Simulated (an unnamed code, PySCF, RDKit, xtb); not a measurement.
# Al2H2Br2F2: ranking a sample of isomers, part 2 of 2

A sample of isomers of Al2H2Br2F2 is drawn. Aim: find which of them has the lowest free energy at 298.15 K, then its properties. The sample is small against all isomers, and the most stable one of this formula need not be in it.

xtb, the unnamed code and PySCF; isolated molecules.

### Step 9. Thermal terms of the finalists

As xtb prints them, at 298.15 K, with its own treatment of low modes:

```csv
label,SMILES,spin,lowest mode (cm⁻¹),zero-point (kcal/mol),G − E (kcal/mol)
c346a,[F][AlH]1[F][AlH]([Br])[Br]1 ‡,singlet,20,13.6,-10.2
c451c,[F][AlH]1[F][AlH]([Br])[Br]1 ‡,singlet,49,13.7,-9.9
c540b,[F][Al]1([Br])[H][AlH]([Br])[F]1 ‡,singlet,14,13.2,-10.7
c928b,[F][AlH]1[Br][AlH]([F])[Br]1 ‡,singlet,19i,13.7,-9.8
```

‡ marks the bonded skeleton alone, with all bonds drawn single: no Lewis structure was assigned that passes a check against the bond lengths.

c928b keeps an imaginary mode, a small one that points to a nearly free motion; the harmonic terms are rough for it.

### Step 10. The final energy

Each finalist gets a single point at CCSD(T)/def2-SVP + MP2/def2-TZVPP - MP2/def2-SVP.

c346a, CCSD(T)/def2-SVP:

input.yaml reads:

```yaml
crystal:
  periodic: [false, false, false]
  atoms:
    - {symbol: Al, position_ang: [0.664648, 1.597918, -0.407900]}
    - {symbol: Al, position_ang: [1.577461, -1.129247, 0.601459]}
    - {symbol: Br, position_ang: [-1.520947, 2.055120, -0.143774]}
    - {symbol: Br, position_ang: [0.909485, -0.505779, -1.675465]}
    - {symbol: F, position_ang: [1.221500, 0.608062, 1.025941]}
    - {symbol: F, position_ang: [3.230249, -1.285447, 0.623700]}
    - {symbol: H, position_ang: [1.749309, 2.644627, -0.827010]}
    - {symbol: H, position_ang: [0.601769, -2.136985, 1.288308]}
basis:
  gaussian: {orbitals: def2-SVP}
correlation: {method: ccsd_t, frozen_orbitals: {Br: 9, Al: 5, H: 0, F: 1}}
```

Started as:

```sh
$ dft run input.yaml --threads 2 --pin off --max-ram 6090MiB --events-out events.jsonl --progress --plain --runs-dir runs
```

Output (excerpt; [...] marks lines left out):

```text
Warning: RAYON_NUM_THREADS=2 ignored (pool sized by the plan → 2); use --threads N
Functional definition: HF
  name "HF"
[...]
1276 factors; integrals over basis functions are off by at most 1.1e-3 eV
[...]
mean field -158590.92607088 eV, -5828.1090363141 hartree, gradient 9.3e-6 eV, S^2 0.000000; 0 other end points of the search recorded, 0 dependent functions left out
30 core orbitals not correlated: weight in the atoms' cores, before any rotation towards them, 1.000 or more for the frozen orbitals, at most 0.000 for the correlated occupied ones
reference -158590.92607088 eV, -5828.1090363141 hartree; 28, 28 occupied and 80, 80 virtual orbitals, 1276 factors
second order -26.19216035 eV of doubles, -0.00000000 eV of singles
cycle   1  -26.15515586 eV  change    3.7e-2 eV  update   1.0e-1
[...]
cycle   9  -26.76348681 eV  change   -1.5e-5 eV  update   9.8e-6
perturbative correction -0.48605809 eV, -0.0178623054 hartree
Total energy: -158618.17561578 eV, -5829.1104386188 hartree
```

Wall time 47 s (2 threads of Arm Neoverse V1, shared host); peak memory 0.86 GiB.

### Step 11. c346a at MP2/def2-TZVPP

Changes to input.yaml since step 10:

```diff
@@ -12,3 +12,6 @@
 basis:
-  gaussian: {orbitals: def2-SVP}
-correlation: {method: ccsd_t, frozen_orbitals: {Br: 9, Al: 5, H: 0, F: 1}}
+  gaussian:
+    orbitals: def2-TZVPP
+correlation:
+  method: mp2
+  frozen_orbitals: {Br: 9, Al: 5, H: 0, F: 1}
```

Started as:

```sh
$ dft run input.yaml --threads 2 --pin off --max-ram 6090MiB --events-out events.jsonl --progress --plain --runs-dir runs
```

Output:

```text
Warning: RAYON_NUM_THREADS=2 ignored (pool sized by the plan → 2); use --threads N
Functional definition: HF
  name "HF"
  exchange = exact_x
  correlation = 0
1723 factors; integrals over basis functions are off by at most 1.4e-3 eV
mean field evaluation 1: about -158616.0606 eV, gradient 4.0e1 eV
mean field evaluation 2: about -158616.2878 eV, gradient 4.1e1 eV
mean field evaluation 4: about -158619.5798 eV, gradient 2.5e0 eV
mean field evaluation 8: about -158619.6336 eV, gradient 2.4e-1 eV
mean field evaluation 16: about -158619.6338 eV, gradient 1.1e-6 eV
mean field -158619.63383080 eV, -5829.1640270324 hartree, gradient 1.1e-6 eV, S^2 0.000000; 0 other end points of the search recorded, 0 dependent functions left out
30 core orbitals not correlated: weight in the atoms' cores, before any rotation towards them, 1.000 or more for the frozen orbitals, at most 0.000 for the correlated occupied ones
reference -158619.63383080 eV, -5829.1640270324 hartree; 28, 28 occupied and 212, 212 virtual orbitals, 1723 factors
second order -32.96379841 eV of doubles, -0.00000000 eV of singles
Total energy: -158652.59762921 eV, -5830.3754242804 hartree
```

Wall time 14 s (2 threads of Arm Neoverse V1, shared host); peak memory 0.86 GiB.

### Step 12. c928b at CCSD(T)/def2-SVP

input.yaml reads:

```yaml
basis:
  gaussian: {orbitals: def2-SVP}
crystal:
  periodic: [false, false, false]
  atoms:
    - {symbol: Al, position_ang: [0.060846, -0.988292, -0.166956]}
    - {symbol: Al, position_ang: [1.663659, 1.915654, 0.370466]}
    - {symbol: Br, position_ang: [-0.642365, 1.354776, -0.225701]}
    - {symbol: Br, position_ang: [2.366927, -0.427291, 0.428847]}
    - {symbol: F, position_ang: [-0.629776, -1.655885, 1.190618]}
    - {symbol: F, position_ang: [2.354422, 2.583734, -0.987087]}
    - {symbol: H, position_ang: [-0.026901, -1.655552, -1.579815]}
    - {symbol: H, position_ang: [1.751121, 2.582874, 1.783384]}
correlation: {method: ccsd_t, frozen_orbitals: {Br: 9, Al: 5, H: 0, F: 1}}
```

Started as:

```sh
$ dft run input.yaml --threads 2 --pin off --max-ram 6090MiB --events-out events.jsonl --progress --plain --runs-dir runs
```

Output (excerpt; [...] marks lines left out):

```text
Warning: RAYON_NUM_THREADS=2 ignored (pool sized by the plan → 2); use --threads N
Functional definition: HF
  name "HF"
[...]
1276 factors; integrals over basis functions are off by at most 1.2e-3 eV
[...]
mean field -158590.22097544 eV, -5828.0831245349 hartree, gradient 8.1e-7 eV, S^2 0.000000; 0 other end points of the search recorded, 0 dependent functions left out
30 core orbitals not correlated: weight in the atoms' cores, before any rotation towards them, 1.000 or more for the frozen orbitals, at most 0.000 for the correlated occupied ones
reference -158590.22097544 eV, -5828.0831245349 hartree; 28, 28 occupied and 80, 80 virtual orbitals, 1276 factors
second order -26.29715289 eV of doubles, -0.00000000 eV of singles
cycle   1  -26.22179258 eV  change    7.5e-2 eV  update   1.1e-1
[...]
cycle   9  -26.84482433 eV  change   -1.3e-5 eV  update   1.2e-5
perturbative correction -0.49739669 eV, -0.0182789913 hartree
Total energy: -158617.56319646 eV, -5829.0879326241 hartree
```

It took 46 s on 2 threads of Arm Neoverse V1, shared host; peak memory 0.86 GiB.

### Step 13. Free energies and the winner

Energies in kcal/mol from c346a; G adds the thermal terms to the CCSD(T)/def2-SVP + MP2/def2-TZVPP - MP2/def2-SVP energy. The columns left of the relaxed level are at the tight-binding geometries.

```csv
label,SMILES,spin,GFN2-xTB,HF/STO-3G,r2SCAN-D4/def2-SVP,PBE0-D4/def2-SVP,HF/def2-SVP,MP2/def2-SVP,CCSD(T)/def2-SVP + MP2/def2-TZVPP - MP2/def2-SVP,G,share at equilibrium,T1
c346a,[F][AlH]1[F][AlH]([Br])[Br]1 ‡,singlet,0.0,0.0,0.0,0.0,0.0,0.0,0.0,0.0,65.9 %,0.009
c451c,[F][AlH]1[F][AlH]([Br])[Br]1 ‡,singlet,-1.2,5.0,3.5,0.2,0.3,0.2,0.2,0.4,33.5 %,0.009
c540b,[F][Al]1([Br])[H][AlH]([Br])[F]1 ‡,singlet,4.4,27.3,4.4,4.4,4.0,3.7,3.4,2.9,0.5 %,0.009
c928b,[F][AlH]1[Br][AlH]([F])[Br]1 ‡,singlet,0.0,32.5,15.5,12.0,16.3,13.8,8.9,9.3,< 0.1 %,0.009
```

‡ marks the bonded skeleton alone, with all bonds drawn single: no Lewis structure was assigned that passes a check against the bond lengths.

Lowest found: c346a, `[F][AlH]1[F][AlH]([Br])[Br]1` ‡, a singlet. Bond lengths: Al1–Br3 2.248 Å, Al1–Br4 2.468 Å, Al2–Br4 2.453 Å, Al1–F5 1.829 Å, Al2–F5 1.823 Å, Al2–F6 1.660 Å, Al1–H7 1.565 Å, Al2–H8 1.562 Å. Some angles: Br3–Al1–Br4 109.3°, Br3–Al1–F5 108.3°, Br4–Al1–F5 84.9°, Al1–Br4–Al2 76.5°, Br4–Al2–F5 85.5°, Br4–Al2–F6 107.9°, F5–Al2–F6 106.3°, Al1–F5–Al2 113.1°, Br3–Al1–H7 124.7°, Br4–Al1–H7 111.3°.

```xyz
8

Al    0.6646    1.5979   -0.4079
Al    1.5775   -1.1292    0.6015
Br   -1.5209    2.0551   -0.1438
Br    0.9095   -0.5058   -1.6755
F     1.2215    0.6081    1.0259
F     3.2302   -1.2854    0.6237
H     1.7493    2.6446   -0.8270
H     0.6018   -2.1370    1.2883
```

‡ marks the bonded skeleton alone, with all bonds drawn single: no Lewis structure was assigned that passes a check against the bond lengths.

### Step 14. Density, orbitals and dipole (PBE0/def2-SVPD)

input.yaml reads:

```yaml
crystal:
  periodic: [false, false, false]
  atoms:
    - {symbol: Al, position_ang: [0.664648, 1.597918, -0.407900]}
    - {symbol: Al, position_ang: [1.577461, -1.129247, 0.601459]}
    - {symbol: Br, position_ang: [-1.520947, 2.055120, -0.143774]}
    - {symbol: Br, position_ang: [0.909485, -0.505779, -1.675465]}
    - {symbol: F, position_ang: [1.221500, 0.608062, 1.025941]}
    - {symbol: F, position_ang: [3.230249, -1.285447, 0.623700]}
    - {symbol: H, position_ang: [1.749309, 2.644627, -0.827010]}
    - {symbol: H, position_ang: [0.601769, -2.136985, 1.288308]}
basis:
  gaussian:
    orbitals: def2-SVPD
total_charge: 0
hamiltonian:
  xc: {name: PBE0}
output:
  forces: true
  orbitals: {seedname: orbitals}
```

Started as:

```sh
$ dft run input.yaml --threads 2 --pin off --max-ram 6090MiB --events-out events.jsonl --progress --plain --runs-dir runs
```

Output (excerpt; [...] marks lines left out):

```text
Warning: RAYON_NUM_THREADS=2 ignored (pool sized by the plan → 2); use --threads N
Functional definition: PBE0
  name "PBE0"
[...]
1810 factors; integrals over basis functions are off by at most 7.3e-4 eV
[...]
mean field -158709.33795730 eV, -5832.4605928776 hartree, gradient 3.3e-5 eV, S^2 0.000000; 0 other end points of the search recorded, 0 dependent functions left out
[...]
reference -158709.33800714 eV, -5832.4605947093 hartree; 58, 58 occupied and 134, 134 virtual orbitals, 1810 factors
Total energy: -158709.33800714 eV, -5832.4605947093 hartree
Atom 0 at     0.664648     1.597918    -0.407900 Å, force     0.071880     0.037709    -0.107020 eV/Å
Atom 1 at     1.577461    -1.129247     0.601459 Å, force    -0.327230    -0.080450    -0.011475 eV/Å
Atom 2 at    -1.520947     2.055120    -0.143774 Å, force    -0.101868     0.038238     0.015417 eV/Å
Atom 3 at     0.909485    -0.505779    -1.675465 Å, force     0.004365    -0.009974    -0.012388 eV/Å
Atom 4 at     1.221500     0.608062     1.025941 Å, force     0.010179     0.032016     0.101141 eV/Å
Atom 5 at     3.230249    -1.285447     0.623700 Å, force     0.358377    -0.032788     0.002061 eV/Å
Atom 6 at     1.749309     2.644627    -0.827010 Å, force    -0.016853    -0.001728     0.014766 eV/Å
Atom 7 at     0.601769    -2.136985     1.288308 Å, force     0.001149     0.016976    -0.002500 eV/Å
Dipole moment:    -0.109191    -0.039221    -0.101740 e Å
```

Wall time 12 s (2 threads of Arm Neoverse V1, shared host); peak memory 0.73 GiB.

### Step 15. Electronic excitations (TD-PBE0/def2-SVPD)

An in-house driver calls PySCF's response routines at TD-PBE0/def2-SVPD; it has no typed input.

Output:

```text
coarse grid: 42912 points
cycle   1  E = -5832.3686485979  dE = -1.842e+00  |g| = 7.072e-01  |ddm| = 3.467e+00
cycle   2  E = -5832.2428223153  dE =  1.258e-01  |g| = 1.137e+00  |ddm| = 1.616e+00
cycle   3  E = -5832.4594060445  dE = -2.166e-01  |g| = 8.028e-02  |ddm| = 8.940e-01
cycle   4  E = -5832.4604137747  dE = -1.008e-03  |g| = 4.022e-02  |ddm| = 1.326e-01
cycle   5  E = -5832.4607087993  dE = -2.950e-04  |g| = 7.245e-03  |ddm| = 3.582e-02
cycle   6  E = -5832.4607153732  dE = -6.574e-06  |g| = 3.004e-03  |ddm| = 9.229e-03
final grid: 83880 points
cycle   7  E = -5832.4606367318  dE =  1.504e-06  |g| = 4.164e-03  |ddm| = 7.809e-03
cycle   8  E = -5832.4606333113  dE =  3.421e-06  |g| = 5.976e-03  |ddm| = 9.903e-03
cycle   9  E = -5832.4606405829  dE = -7.272e-06  |g| = 3.971e-04  |ddm| = 5.383e-03
cycle  10  E = -5832.4606406204  dE = -3.749e-08  |g| = 3.339e-05  |ddm| = 4.469e-04
cycle  11  E = -5832.4606406206  dE = -1.892e-10  |g| = 6.520e-06  |ddm| = 3.951e-05
converged SCF energy = -5832.4606406206

Static polarisability (au): isotropic 89.213, principal 81.777 85.134 100.727

Singlet excitations
state   eV       nm        f      main configurations
  1   6.6765    185.7   0.01488   H->L 0.92
  2   6.9581    178.2   0.03934   H-1->L 0.82
  3   7.0889    174.9   0.03813   H->L+1 0.76, H-2->L 0.12
  4   7.2581    170.8   0.03205   H-1->L+1 0.81
  5   7.2596    170.8   0.05158   H-2->L 0.84, H->L+1 0.10
  6   7.6443    162.2   0.00021   H->L+2 0.82
  7   7.7380    160.2   0.01823   H->L+3 0.27, H-1->L+2 0.21, H-2->L+1 0.16
  8   7.7794    159.4   0.02463   H->L+3 0.29, H-1->L+3 0.24, H-1->L+2 0.20

Triplet excitations (Tamm-Dancoff, eV): 6.4094 6.5084 6.7314
```

The roots found:

```csv
excited state,energy (eV),strength
1,6.676,0.0149
2,6.958,0.0393
3,7.089,0.0381
4,7.258,0.0321
5,7.260,0.0516
6,7.644,0.0002
7,7.738,0.0182
8,7.779,0.0246
```

### Step 16. NMR shieldings (GIAO PBE0/pcSseg-1)

An in-house driver calls PySCF's response routines at GIAO PBE0/pcSseg-1; it has no typed input.

Output:

```text
coarse grid: 42912 points
cycle   1  E = -5832.6767810595  dE = -2.087e+00  |g| = 1.215e+00  |ddm| = 2.879e+00
cycle   2  E = -5832.5530022052  dE =  1.238e-01  |g| = 1.305e+00  |ddm| = 1.293e+00
cycle   3  E = -5832.7759309061  dE = -2.229e-01  |g| = 3.377e-01  |ddm| = 9.447e-01
cycle   4  E = -5832.7912692706  dE = -1.534e-02  |g| = 5.239e-02  |ddm| = 1.840e-01
cycle   5  E = -5832.7915236429  dE = -2.544e-04  |g| = 1.910e-02  |ddm| = 3.932e-02
cycle   6  E = -5832.7915780414  dE = -5.440e-05  |g| = 4.103e-03  |ddm| = 1.195e-02
cycle   7  E = -5832.7915801255  dE = -2.084e-06  |g| = 1.044e-03  |ddm| = 3.365e-03
final grid: 83880 points
cycle   8  E = -5832.7915259926  dE = -3.813e-08  |g| = 1.165e-03  |ddm| = 2.146e-03
cycle   9  E = -5832.7915258515  dE =  1.411e-07  |g| = 1.468e-03  |ddm| = 2.329e-03
cycle  10  E = -5832.7915263055  dE = -4.540e-07  |g| = 1.522e-04  |ddm| = 1.242e-03
cycle  11  E = -5832.7915263090  dE = -3.544e-09  |g| = 1.530e-05  |ddm| = 1.088e-04
cycle  12  E = -5832.7915263091  dE = -4.638e-11  |g| = 6.443e-06  |ddm| = 2.194e-05
converged SCF energy = -5832.7915263091

GIAO shielding tensors (ppm)
atom      isotropic    diamagn.    paramagn.     s11        s22        s33       span
  0 Al     429.517     792.250    -362.733    373.435    377.941    537.174    163.739
  1 Al     473.291     791.492    -318.201    415.083    445.381    559.407    144.324
  2 Br    2630.745    3125.019    -494.275   2420.121   2557.644   2914.469    494.348
  3 Br    2514.208    3128.297    -614.088   2313.149   2602.516   2626.960    313.812
  4 F      316.816     474.291    -157.475    277.121    323.711    349.617     72.496
  5 F      335.748     465.673    -129.924    268.471    320.503    418.271    149.800
  6 H       26.445      26.493      -0.048     21.948     24.040     33.347     11.399
  7 H       26.848      28.171      -1.323     22.907     24.123     33.514     10.607
```

Isotropic shieldings (absolute, not shifts; non-relativistic, which misses 10 ppm and more beside bromine and heavier atoms):

```csv
atoms,shielding (ppm)
Al1,429.5
Al2,473.3
Br3,2630.7
Br4,2514.2
F5,316.8
F6,335.7
H7,26.45
H8,26.85
```

### Step 17. The cation at the same geometry (PBE0/def2-SVPD)

input.yaml reads:

```yaml
basis:
  gaussian:
    orbitals: def2-SVPD
crystal:
  periodic: [false, false, false]
  atoms:
    - symbol: Al
      position_ang: [0.664648, 1.597918, -0.407900]
    - symbol: Al
      position_ang: [1.577461, -1.129247, 0.601459]
    - symbol: Br
      position_ang: [-1.520947, 2.055120, -0.143774]
    - symbol: Br
      position_ang: [0.909485, -0.505779, -1.675465]
    - symbol: F
      position_ang: [1.221500, 0.608062, 1.025941]
    - symbol: F
      position_ang: [3.230249, -1.285447, 0.623700]
    - symbol: H
      position_ang: [1.749309, 2.644627, -0.827010]
    - symbol: H
      position_ang: [0.601769, -2.136985, 1.288308]
total_charge: 1
magnetization:
  spin_polarized: true
  initial_magnetization: 1
hamiltonian:
  xc: {name: PBE0}
```

Started as:

```sh
$ dft run input.yaml --threads 2 --pin off --max-ram 6090MiB --events-out events.jsonl --progress --plain --runs-dir runs
```

Output (excerpt; [...] marks lines left out):

```text
Warning: RAYON_NUM_THREADS=2 ignored (pool sized by the plan → 2); use --threads N
Functional definition: PBE0
  name "PBE0"
[...]
1810 factors; integrals over basis functions are off by at most 7.3e-4 eV
[...]
mean field -158698.51155708 eV, -5832.0627300081 hartree, gradient 1.0e-5 eV, S^2 0.756887; 8 other end points of the search recorded, 0 dependent functions left out
reference -158698.51161782 eV, -5832.0627322401 hartree; 58, 57 occupied and 134, 135 virtual orbitals, 1810 factors
Total energy: -158698.51161782 eV, -5832.0627322401 hartree
```

Wall time 1.7 min (2 threads of Arm Neoverse V1, shared host); peak memory 1.1 GiB.

Difference from the parent: 10.83 eV.

### Step 18. The anion at the same geometry (PBE0/def2-SVPD)

input.yaml reads:

```yaml
crystal:
  periodic: [false, false, false]
  atoms:
    - {symbol: Al, position_ang: [0.664648, 1.597918, -0.407900]}
    - {symbol: Al, position_ang: [1.577461, -1.129247, 0.601459]}
    - {symbol: Br, position_ang: [-1.520947, 2.055120, -0.143774]}
    - {symbol: Br, position_ang: [0.909485, -0.505779, -1.675465]}
    - {symbol: F, position_ang: [1.221500, 0.608062, 1.025941]}
    - {symbol: F, position_ang: [3.230249, -1.285447, 0.623700]}
    - {symbol: H, position_ang: [1.749309, 2.644627, -0.827010]}
    - {symbol: H, position_ang: [0.601769, -2.136985, 1.288308]}
basis:
  gaussian: {orbitals: def2-SVPD}
total_charge: -1
magnetization: {spin_polarized: true, initial_magnetization: 1}
hamiltonian: {xc: pbe0}
scf: {lower_state_search: off}
```

Started as:

```sh
$ dft run input.yaml --threads 2 --pin off --max-ram 6090MiB --events-out events.jsonl --progress --plain --runs-dir runs
```

Output (excerpt; [...] marks lines left out):

```text
Warning: RAYON_NUM_THREADS=2 ignored (pool sized by the plan → 2); use --threads N
Functional definition: PBE0
  name "PBE0"
[...]
1810 factors; integrals over basis functions are off by at most 7.3e-4 eV
[...]
mean field -158708.95075755 eV, -5832.4463635495 hartree, gradient 8.5e-6 eV, S^2 0.752984; 0 other end points of the search recorded, 0 dependent functions left out
reference -158708.95080039 eV, -5832.4463651236 hartree; 59, 58 occupied and 133, 134 virtual orbitals, 1810 factors
Total energy: -158708.95080039 eV, -5832.4463651236 hartree
Checks for a lower state left out: stability, starts, cluster_reference, orbital_swaps, neighbouring_geometries, increment
```

It took 21 s on 2 threads of Arm Neoverse V1, shared host; peak memory 0.79 GiB.

Parent less the species with the added electron: -0.39 eV. In this basis the extra electron isn't bound at this geometry, so the number hangs on the basis; a diffuse state bound by the dipole can't be described by it.

### Step 19. The triplet at the same geometry (PBE0/def2-SVPD)

Changes to input.yaml since step 18:

```diff
@@ -12,6 +12,8 @@
 basis:
-  gaussian: {orbitals: def2-SVPD}
-total_charge: -1
-magnetization: {spin_polarized: true, initial_magnetization: 1}
-hamiltonian: {xc: pbe0}
-scf: {lower_state_search: off}
+  gaussian:
+    orbitals: def2-SVPD
+magnetization:
+  spin_polarized: true
+  initial_magnetization: 2
+hamiltonian:
+  xc: {name: PBE0}
```

Started as:

```sh
$ dft run input.yaml --threads 2 --pin off --max-ram 6090MiB --events-out events.jsonl --progress --plain --runs-dir runs
```

Output (excerpt; [...] marks lines left out):

```text
Warning: RAYON_NUM_THREADS=2 ignored (pool sized by the plan → 2); use --threads N
Functional definition: PBE0
  name "PBE0"
[...]
1810 factors; integrals over basis functions are off by at most 7.3e-4 eV
[...]
mean field -158702.76663068 eV, -5832.2191010788 hartree, gradient 7.5e-6 eV, S^2 2.007122; 9 other end points of the search recorded, 0 dependent functions left out
reference -158702.76668049 eV, -5832.2191029092 hartree; 59, 57 occupied and 133, 135 virtual orbitals, 1810 factors
Total energy: -158702.76668049 eV, -5832.2191029092 hartree
```

It took 1.8 min on 2 threads of Arm Neoverse V1, shared host; peak memory 1.2 GiB.

It lies 6.57 eV above the singlet.

### Step 20. What came out

This closing draws on all 2 parts.

| quantity | value |
| --- | --- |
| lowest structure found | [F][AlH]1[F][AlH]([Br])[Br]1 ‡, singlet |
| next finalist | [F][AlH]1[F][AlH]([Br])[Br]1 ‡, singlet, 0.4 kcal/mol higher in G |
| share at equilibrium, among the finalists | 65.9 % |
| funnel | 57 starts, 36 minima at GFN2-xTB from these starts (40 with those found later), 14 screening runs, 1 rescued, 5 relaxed, 4 ranked |
| dipole moment (PBE0/def2-SVPD) | 0.74 D |
| HOMO energy (PBE0/def2-SVPD) | -8.76 eV |
| LUMO energy (PBE0/def2-SVPD) | -0.90 eV |
| HOMO–LUMO gap (PBE0/def2-SVPD) | 7.87 eV |
| lowest excitation (TD-PBE0/def2-SVPD) | 6.68 eV (f = 0.015) |
| lowest triplet excitation, same level, Tamm-Dancoff | 6.41 eV |
| vertical ionisation energy | 10.83 eV |
| vertical electron affinity | -0.39 eV (unbound: the value depends on the basis) |
| vertical triplet less singlet | +6.57 eV |

**Reading.** The lowest structure found is `[F][AlH]1[F][AlH]([Br])[Br]1` ‡. The next finalist is drawn with the same bonds. At 0.4 kcal/mol the two aren't resolved. HF/STO-3G, r2SCAN-D4/def2-SVP, PBE0-D4/def2-SVP, HF/def2-SVP and MP2/def2-SVP already put its bonding pattern lowest among the structures in one piece; GFN2-xTB favours the singlet [F][AlH]1[Br][AlH]([F])[Br]1 ‡ (c421a, not a finalist). 3 minima inside the window were never screened. Lowest found is not proven lowest: the search is finite, and each finalist counts with one conformer.

‡ marks the bonded skeleton alone, with all bonds drawn single: no Lewis structure was assigned that passes a check against the bond lengths.
